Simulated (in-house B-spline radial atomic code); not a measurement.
**Ra⁴⁷⁺: excited configurations in jj coupling**

How much energy does it take to promote electrons of Ra⁴⁷⁺ to other shells? Each configuration is solved by itself and compared with the reference.

Program: in-house B-spline radial atomic code version 1. Level of theory: Dirac-Hartree-Fock, average of configuration, Fermi nucleus, basis-set limit. These are calculated values, not measurements, unless marked.

## Step 1: What is computed

```
element       : radium (Z = 88)
charge        : +47
electrons     : 41
configuration : 1s2 2s2 2p6 3s2 3p6 3d10 4s2 4p6 4d-4 4d+1
Hamiltonian   : Dirac-Coulomb
nucleus       : Fermi, rms radius 5.721 fm
```

In configurations, a minus sign after the shell means j = l − 1/2 and a plus sign j = l + 1/2; the count of electrons follows.

Input settings:

```ini
Z = 88
electrons = 41.0
configuration = 1s2 2s2 2p6 3s2 3p6 3d10 4s2 4p6 4d-4 4d+1
hamiltonian = dirac
method = hf
spin_polarised = False
nucleus = fermi
rms_radius = 5.7211
mass_number = 226
atomic_mass = 226.025408186
speed_of_light = 137.035999084
```

The reference is known from an earlier run: -23516.936133 hartree in all. Up to eight levels, counted from the top:

| orbital | occupation | energy (eV) | <r> (bohr) |
| --- | --- | --- | --- |
| 3p3/2 | 4 | -6055.89 | 0.1628 |
| 3d3/2 | 4 | -5537.52 | 0.1407 |
| 3d5/2 | 6 | -5380.05 | 0.1460 |
| 4s1/2 | 2 | -3205.26 | 0.3177 |
| 4p1/2 | 2 | -3062.33 | 0.3137 |
| 4p3/2 | 4 | -2815.48 | 0.3387 |
| 4d3/2 | 4 | -2595.24 | 0.3267 |
| 4d5/2 | 1 | -2545.83 | 0.3337 |

## Step 2: Run with 1s2 2s2 2p6 3s2 3p6 3d10 4s2 4p-1 4p+4 4d-1 4d+4 8g-1

Changes to the settings of step 1:

```diff
@@ -2,3 +2,3 @@
 electrons = 41.0
-configuration = 1s2 2s2 2p6 3s2 3p6 3d10 4s2 4p6 4d-4 4d+1
+configuration = 1s2 2s2 2p6 3s2 3p6 3d10 4s2 4p-1 4p+4 4d-1 4d+4 8g-1
 hamiltonian = dirac
```

From the run's result record (rounded, not every field):

```text
{
  "status": "converged",
  "iterations": 8,
  "energy [hartree]": {"total": -23418.3118649, "kinetic": 28284.4914317, "nuclear": -56238.959272, "coulomb": 4866.57678353, "exact_exchange": -330.420808191},
  "breit [hartree]": {"gaunt": 34.64694, "retardation": -3.613785, "frequency_dependence": -0.8154331},
  "qed [hartree]": {"self_energy": 28.04193, "uehling": -6.542218, "wichmann_kroll": 0.3303141},
  "recoil [hartree]": 0.03465174,
  "total_with_corrections [hartree]": -23366.2294656,
  "orbitals [hartree, bohr; first row names the columns]": [
    ["name", "occ", "eps", "<r>"],
    ["1s1/2", 2.0, -3933.5943, 0.014565],
    ["2s1/2", 2.0, -799.94165, 0.060393],
    ["2p1/2", 2.0, -772.37046, 0.049249],
    ["2p3/2", 4.0, -659.28889, 0.058868],
    ["3s1/2", 2.0, -264.14442, 0.15527],
    ["3p1/2", 2.0, -251.82304, 0.1464],
    ["3p3/2", 4.0, -225.21515, 0.16265],
    ["3d3/2", 4.0, -205.92655, 0.1408],
    ["3d5/2", 6.0, -200.57312, 0.14567],
    ["4s1/2", 2.0, -119.55567, 0.31652],
    ["4p1/2", 1.0, -113.98312, 0.31217],
    ["4p3/2", 4.0, -105.62433, 0.33682],
    ["4d3/2", 1.0, -97.030841, 0.32466],
    ["4d5/2", 4.0, -95.539204, 0.33144],
    ["8g7/2", 1.0, -18.467591, 1.7366]
  ],
  "sum_r [bohr^k]": {"-1": 639.1822, "1": 8.854481, "2": 5.388661},
  "energy_minus_base [hartree]": 98.6242685,
  "energy_minus_base_with_corrections [hartree]": 98.3375706
}
```

Wall time 0.78 s (1 thread, shared host).

energy_minus_base is the energy less that of the reference run.

## Step 3: Run with 1s2 2s2 2p6 3s2 3p6 3d10 4s2 4p6 4d-2 4d+2 5p-1

Changes to the settings of step 2:

```diff
@@ -2,3 +2,3 @@
 electrons = 41.0
-configuration = 1s2 2s2 2p6 3s2 3p6 3d10 4s2 4p-1 4p+4 4d-1 4d+4 8g-1
+configuration = 1s2 2s2 2p6 3s2 3p6 3d10 4s2 4p6 4d-2 4d+2 5p-1
 hamiltonian = dirac
```

Main fields:

```text
{
  "status": "converged",
  "iterations": 8,
  "energy [hartree]": {"total": -23483.4415395, "kinetic": 28391.5752167, "nuclear": -56471.369613, "coulomb": 4929.07065021, "exact_exchange": -332.71779348},
  "breit [hartree]": {"gaunt": 34.91702, "retardation": -3.637154, "frequency_dependence": -0.8078557},
  "qed [hartree]": {"self_energy": 28.05722, "uehling": -6.548152, "wichmann_kroll": 0.3306797},
  "recoil [hartree]": 0.03459834,
  "total_with_corrections [hartree]": -23431.0951866,
  "orbitals [hartree, bohr; first row names the columns]": [
    ["name", "occ", "eps", "<r>"],
    ["1s1/2", 2.0, -3931.2246, 0.014566],
    ["2s1/2", 2.0, -798.17012, 0.060406],
    ["2p1/2", 2.0, -770.71635, 0.049254],
    ["2p3/2", 4.0, -657.42858, 0.058881],
    ["3s1/2", 2.0, -262.65499, 0.15535],
    ["3p1/2", 2.0, -250.48498, 0.14628],
    ["3p3/2", 4.0, -223.69618, 0.16271],
    ["3d3/2", 4.0, -204.5396, 0.14086],
    ["3d5/2", 6.0, -198.95613, 0.1458],
    ["4s1/2", 2.0, -118.49694, 0.31689],
    ["4p1/2", 2.0, -112.92389, 0.31275],
    ["4p3/2", 4.0, -104.24633, 0.33764],
    ["4d3/2", 2.0, -96.079106, 0.32531],
    ["4d5/2", 2.0, -94.300424, 0.3323],
    ["5p1/2", 1.0, -63.606425, 0.55208]
  ],
  "sum_r [bohr^k]": {"-1": 641.8233, "1": 7.653419, "2": 2.302876},
  "energy_minus_base [hartree]": 33.4945939,
  "energy_minus_base_with_corrections [hartree]": 33.4718496
}
```

Run time: 0.58 s. Hardware: 1 thread, shared host.

## Step 4: Run with 1s2 2s2 2p6 3s2 3p6 3d-3 3d+6 4s2 4p6 4d-4 4d+1 5f-1

Changes to the settings of step 3:

```diff
@@ -2,3 +2,3 @@
 electrons = 41.0
-configuration = 1s2 2s2 2p6 3s2 3p6 3d10 4s2 4p6 4d-2 4d+2 5p-1
+configuration = 1s2 2s2 2p6 3s2 3p6 3d-3 3d+6 4s2 4p6 4d-4 4d+1 5f-1
 hamiltonian = dirac
```

Main fields:

```text
{
  "status": "converged",
  "iterations": 8,
  "energy [hartree]": {"total": -23365.1777582, "kinetic": 28263.07044, "nuclear": -56146.0526578, "coulomb": 4845.57400174, "exact_exchange": -327.769542082},
  "breit [hartree]": {"gaunt": 34.64101, "retardation": -3.607314, "frequency_dependence": -0.809884},
  "qed [hartree]": {"self_energy": 28.06353, "uehling": -6.549188, "wichmann_kroll": 0.3307123},
  "recoil [hartree]": 0.03462437,
  "total_with_corrections [hartree]": -23313.0742734,
  "orbitals [hartree, bohr; first row names the columns]": [
    ["name", "occ", "eps", "<r>"],
    ["1s1/2", 2.0, -3934.914, 0.014566],
    ["2s1/2", 2.0, -801.53776, 0.060377],
    ["2p1/2", 2.0, -774.10243, 0.049225],
    ["2p3/2", 4.0, -660.8125, 0.058844],
    ["3s1/2", 2.0, -264.59898, 0.1549],
    ["3p1/2", 2.0, -252.26079, 0.14588],
    ["3p3/2", 4.0, -225.59083, 0.16207],
    ["3d3/2", 3.0, -206.98318, 0.14071],
    ["3d5/2", 6.0, -201.1562, 0.14505],
    ["4s1/2", 2.0, -119.23728, 0.3155],
    ["4p1/2", 2.0, -114.00807, 0.31124],
    ["4p3/2", 4.0, -104.79748, 0.336],
    ["4d3/2", 4.0, -96.750575, 0.32292],
    ["4d5/2", 1.0, -94.960254, 0.33017],
    ["5f5/2", 1.0, -51.402092, 0.57465]
  ],
  "sum_r [bohr^k]": {"-1": 638.1266, "1": 7.819966, "2": 2.409648},
  "energy_minus_base [hartree]": 151.758375,
  "energy_minus_base_with_corrections [hartree]": 151.492763
}
```

Run time: 0.66 s. Hardware: 1 thread, shared host.

## Step 5: Configuration 1s2 2s2 2p6 3s2 3p6 3d10 4s2 4p6 4d-1 4d+3 5s1

Changes to the settings of step 4:

```diff
@@ -2,3 +2,3 @@
 electrons = 41.0
-configuration = 1s2 2s2 2p6 3s2 3p6 3d-3 3d+6 4s2 4p6 4d-4 4d+1 5f-1
+configuration = 1s2 2s2 2p6 3s2 3p6 3d10 4s2 4p6 4d-1 4d+3 5s1
 hamiltonian = dirac
```

Main fields:

```text
{
  "status": "converged",
  "iterations": 8,
  "energy [hartree]": {"total": -23484.2375126, "kinetic": 28389.7941581, "nuclear": -56467.7634977, "coulomb": 4926.67230656, "exact_exchange": -332.940479511},
  "breit [hartree]": {"gaunt": 34.8561, "retardation": -3.633429, "frequency_dependence": -0.8099244},
  "qed [hartree]": {"self_energy": 28.10882, "uehling": -6.558974, "wichmann_kroll": 0.3311749},
  "recoil [hartree]": 0.03466723,
  "total_with_corrections [hartree]": -23431.909071,
  "orbitals [hartree, bohr; first row names the columns]": [
    ["name", "occ", "eps", "<r>"],
    ["1s1/2", 2.0, -3931.4125, 0.014566],
    ["2s1/2", 2.0, -798.30196, 0.060401],
    ["2p1/2", 2.0, -770.74121, 0.049252],
    ["2p3/2", 4.0, -657.58642, 0.058879],
    ["3s1/2", 2.0, -262.73973, 0.15531],
    ["3p1/2", 2.0, -250.49241, 0.14628],
    ["3p3/2", 4.0, -223.7706, 0.16272],
    ["3d3/2", 4.0, -204.5062, 0.14087],
    ["3d5/2", 6.0, -199.07215, 0.14576],
    ["4s1/2", 2.0, -118.5657, 0.31675],
    ["4p1/2", 2.0, -112.68206, 0.31285],
    ["4p3/2", 4.0, -104.38153, 0.33754],
    ["4d3/2", 1.0, -96.060669, 0.32522],
    ["4d5/2", 3.0, -94.345484, 0.33224],
    ["5s1/2", 1.0, -66.125489, 0.54966]
  ],
  "sum_r [bohr^k]": {"-1": 641.7825, "1": 7.657012, "2": 2.302904},
  "energy_minus_base [hartree]": 32.6986209,
  "energy_minus_base_with_corrections [hartree]": 32.6579652
}
```

Run time: 0.64 s. Hardware: 1 thread, shared host.

Radial density 4πr²n(r) and radial functions P(r) = rR(r):

| r (bohr) | 4πr²n | 4d5/2 | 5s1/2 |
| --- | --- | --- | --- |
| 0.00128 | 25.27 | 0.0001 | 0.2098 |
| 0.00189 | 41.35 | 0.0002 | 0.2645 |
| 0.00277 | 63.71 | 0.0006 | 0.3204 |
| 0.00407 | 91.50 | 0.0018 | 0.3675 |
| 0.00599 | 118.5 | 0.0051 | 0.3831 |
| 0.00880 | 133.1 | 0.0146 | 0.3318 |
| 0.0129 | 128.0 | 0.0400 | 0.1741 |
| 0.0190 | 117.6 | 0.1046 | -0.1104 |
| 0.0279 | 135.0 | 0.2506 | -0.4397 |
| 0.0410 | 166.5 | 0.5345 | -0.5755 |
| 0.0603 | 148.3 | 0.9532 | -0.2060 |
| 0.0885 | 132.3 | 1.2640 | 0.5555 |
| 0.130 | 152.9 | 0.8986 | 0.7221 |
| 0.191 | 83.45 | -0.4846 | -0.4323 |
| 0.281 | 57.87 | -1.8636 | -1.0344 |
| 0.413 | 32.35 | -1.6288 | 0.7367 |
| 0.606 | 5.200 | -0.5092 | 1.6580 |
| 0.891 | 0.2939 | -0.0424 | 0.5301 |
| 1.31 | 0.0008150 | -0.0005 | 0.0285 |
| 1.92 | 1.878e-08 | 0.0000 | 0.0001 |

On the record's full grid the radial density has clear maxima near r = 0.0088, 0.041, 0.13 bohr.

## Step 6: Configuration 1s2 2s2 2p6 3s2 3p6 3d10 4s2 4p6 4d+4 5f-1

Changes to the settings of step 5:

```diff
@@ -2,3 +2,3 @@
 electrons = 41.0
-configuration = 1s2 2s2 2p6 3s2 3p6 3d10 4s2 4p6 4d-1 4d+3 5s1
+configuration = 1s2 2s2 2p6 3s2 3p6 3d10 4s2 4p6 4d+4 5f-1
 hamiltonian = dirac
```

Main fields:

```text
{
  "status": "converged",
  "iterations": 8,
  "energy [hartree]": {"total": -23467.6112095, "kinetic": 28357.3181363, "nuclear": -56413.7593467, "coulomb": 4923.03549653, "exact_exchange": -334.205495571},
  "breit [hartree]": {"gaunt": 34.78482, "retardation": -3.628011, "frequency_dependence": -0.8120063},
  "qed [hartree]": {"self_energy": 28.05845, "uehling": -6.546518, "wichmann_kroll": 0.3305772},
  "recoil [hartree]": 0.03463689,
  "total_with_corrections [hartree]": -23415.3892634,
  "orbitals [hartree, bohr; first row names the columns]": [
    ["name", "occ", "eps", "<r>"],
    ["1s1/2", 2.0, -3931.8007, 0.014566],
    ["2s1/2", 2.0, -798.49233, 0.060398],
    ["2p1/2", 2.0, -770.92254, 0.049243],
    ["2p3/2", 4.0, -657.84232, 0.058874],
    ["3s1/2", 2.0, -262.79959, 0.15532],
    ["3p1/2", 2.0, -250.5766, 0.14626],
    ["3p3/2", 4.0, -223.86391, 0.16272],
    ["3d3/2", 4.0, -204.54619, 0.14089],
    ["3d5/2", 6.0, -199.21213, 0.14572],
    ["4s1/2", 2.0, -118.58564, 0.31683],
    ["4p1/2", 2.0, -112.53024, 0.31291],
    ["4p3/2", 4.0, -104.54379, 0.33734],
    ["4d5/2", 4.0, -94.432806, 0.33211],
    ["5f5/2", 1.0, -51.177197, 0.57788]
  ],
  "sum_r [bohr^k]": {"-1": 641.1686, "1": 7.69102, "2": 2.349588},
  "energy_minus_base [hartree]": 49.324924,
  "energy_minus_base_with_corrections [hartree]": 49.1777728
}
```

Run time: 0.61 s. Hardware: 1 thread, shared host.

## Step 7: Configuration 1s2 2s2 2p6 3s2 3p6 3d10 4s2 4p6 4d-3 4d+2

Changes to the settings of step 6:

```diff
@@ -2,3 +2,3 @@
 electrons = 41.0
-configuration = 1s2 2s2 2p6 3s2 3p6 3d10 4s2 4p6 4d+4 5f-1
+configuration = 1s2 2s2 2p6 3s2 3p6 3d10 4s2 4p6 4d-3 4d+2
 hamiltonian = dirac
```

Main fields:

```text
{
  "status": "converged",
  "iterations": 8,
  "energy [hartree]": {"total": -23515.1655837, "kinetic": 28414.5876861, "nuclear": -56566.7184846, "coulomb": 4973.10508103, "exact_exchange": -336.13986621},
  "breit [hartree]": {"gaunt": 34.92098, "retardation": -3.639041, "frequency_dependence": -0.8084795},
  "qed [hartree]": {"self_energy": 28.04464, "uehling": -6.545385, "wichmann_kroll": 0.3305209},
  "recoil [hartree]": 0.03462421,
  "total_with_corrections [hartree]": -23462.8277279,
  "orbitals [hartree, bohr; first row names the columns]": [
    ["name", "occ", "eps", "<r>"],
    ["1s1/2", 2.0, -3930.0361, 0.014566],
    ["2s1/2", 2.0, -796.87388, 0.060409],
    ["2p1/2", 2.0, -769.4313, 0.049261],
    ["2p3/2", 4.0, -656.11779, 0.058885],
    ["3s1/2", 2.0, -261.55329, 0.15543],
    ["3p1/2", 2.0, -249.34629, 0.1464],
    ["3p3/2", 4.0, -222.61175, 0.16283],
    ["3d3/2", 4.0, -203.46692, 0.14096],
    ["3d5/2", 6.0, -197.81977, 0.14593],
    ["4s1/2", 2.0, -117.81784, 0.31767],
    ["4p1/2", 2.0, -112.34773, 0.31367],
    ["4p3/2", 4.0, -103.59256, 0.33862],
    ["4d3/2", 3.0, -95.371275, 0.32649],
    ["4d5/2", 2.0, -93.599501, 0.33361]
  ],
  "sum_r [bohr^k]": {"-1": 642.9068, "1": 7.442227, "2": 2.092817},
  "energy_minus_base [hartree]": 1.77054982,
  "energy_minus_base_with_corrections [hartree]": 1.73930833
}
```

Run time: 0.52 s. Hardware: 1 thread, shared host.

## Step 8: The excitation energies

| net move | configuration | energy above the reference (eV) | with Breit, QED, recoil (eV) | largest <r> (bohr) |
| --- | --- | --- | --- | --- |
| 4d3/2 → 4d5/2 | 1s2 2s2 2p6 3s2 3p6 3d10 4s2 4p6 4d-3 4d+2 | 48.179 | 47.329 | 0.339 |
| 3×4d3/2 → 2×4d5/2, 5s | 1s2 2s2 2p6 3s2 3p6 3d10 4s2 4p6 4d-1 4d+3 5s1 | 889.77 | 888.67 | 0.550 |
| 2×4d3/2 → 4d5/2, 5p1/2 | 1s2 2s2 2p6 3s2 3p6 3d10 4s2 4p6 4d-2 4d+2 5p-1 | 911.43 | 910.82 | 0.552 |
| 4×4d3/2 → 3×4d5/2, 5f5/2 | 1s2 2s2 2p6 3s2 3p6 3d10 4s2 4p6 4d+4 5f-1 | 1342.20 | 1338.20 | 0.578 |
| 3×4d3/2, 4p1/2 → 3×4d5/2, 8g7/2 | 1s2 2s2 2p6 3s2 3p6 3d10 4s2 4p-1 4p+4 4d-1 4d+4 8g-1 | 2683.70 | 2675.90 | 1.74 |
| 3d3/2 → 5f5/2 | 1s2 2s2 2p6 3s2 3p6 3d-3 3d+6 4s2 4p6 4d-4 4d+1 5f-1 | 4129.56 | 4122.33 | 0.575 |

**Reading.** The lowest of them is 4d3/2 → 4d5/2 at 48.179 eV and the highest 3d3/2 → 5f5/2 at 4129.56 eV. Koopmans' estimate of the ionisation threshold is 2545.83 eV; 2 configurations exceed it by over 2 % and could autoionise. These are averages over configurations, without correlation, not spectroscopic levels.
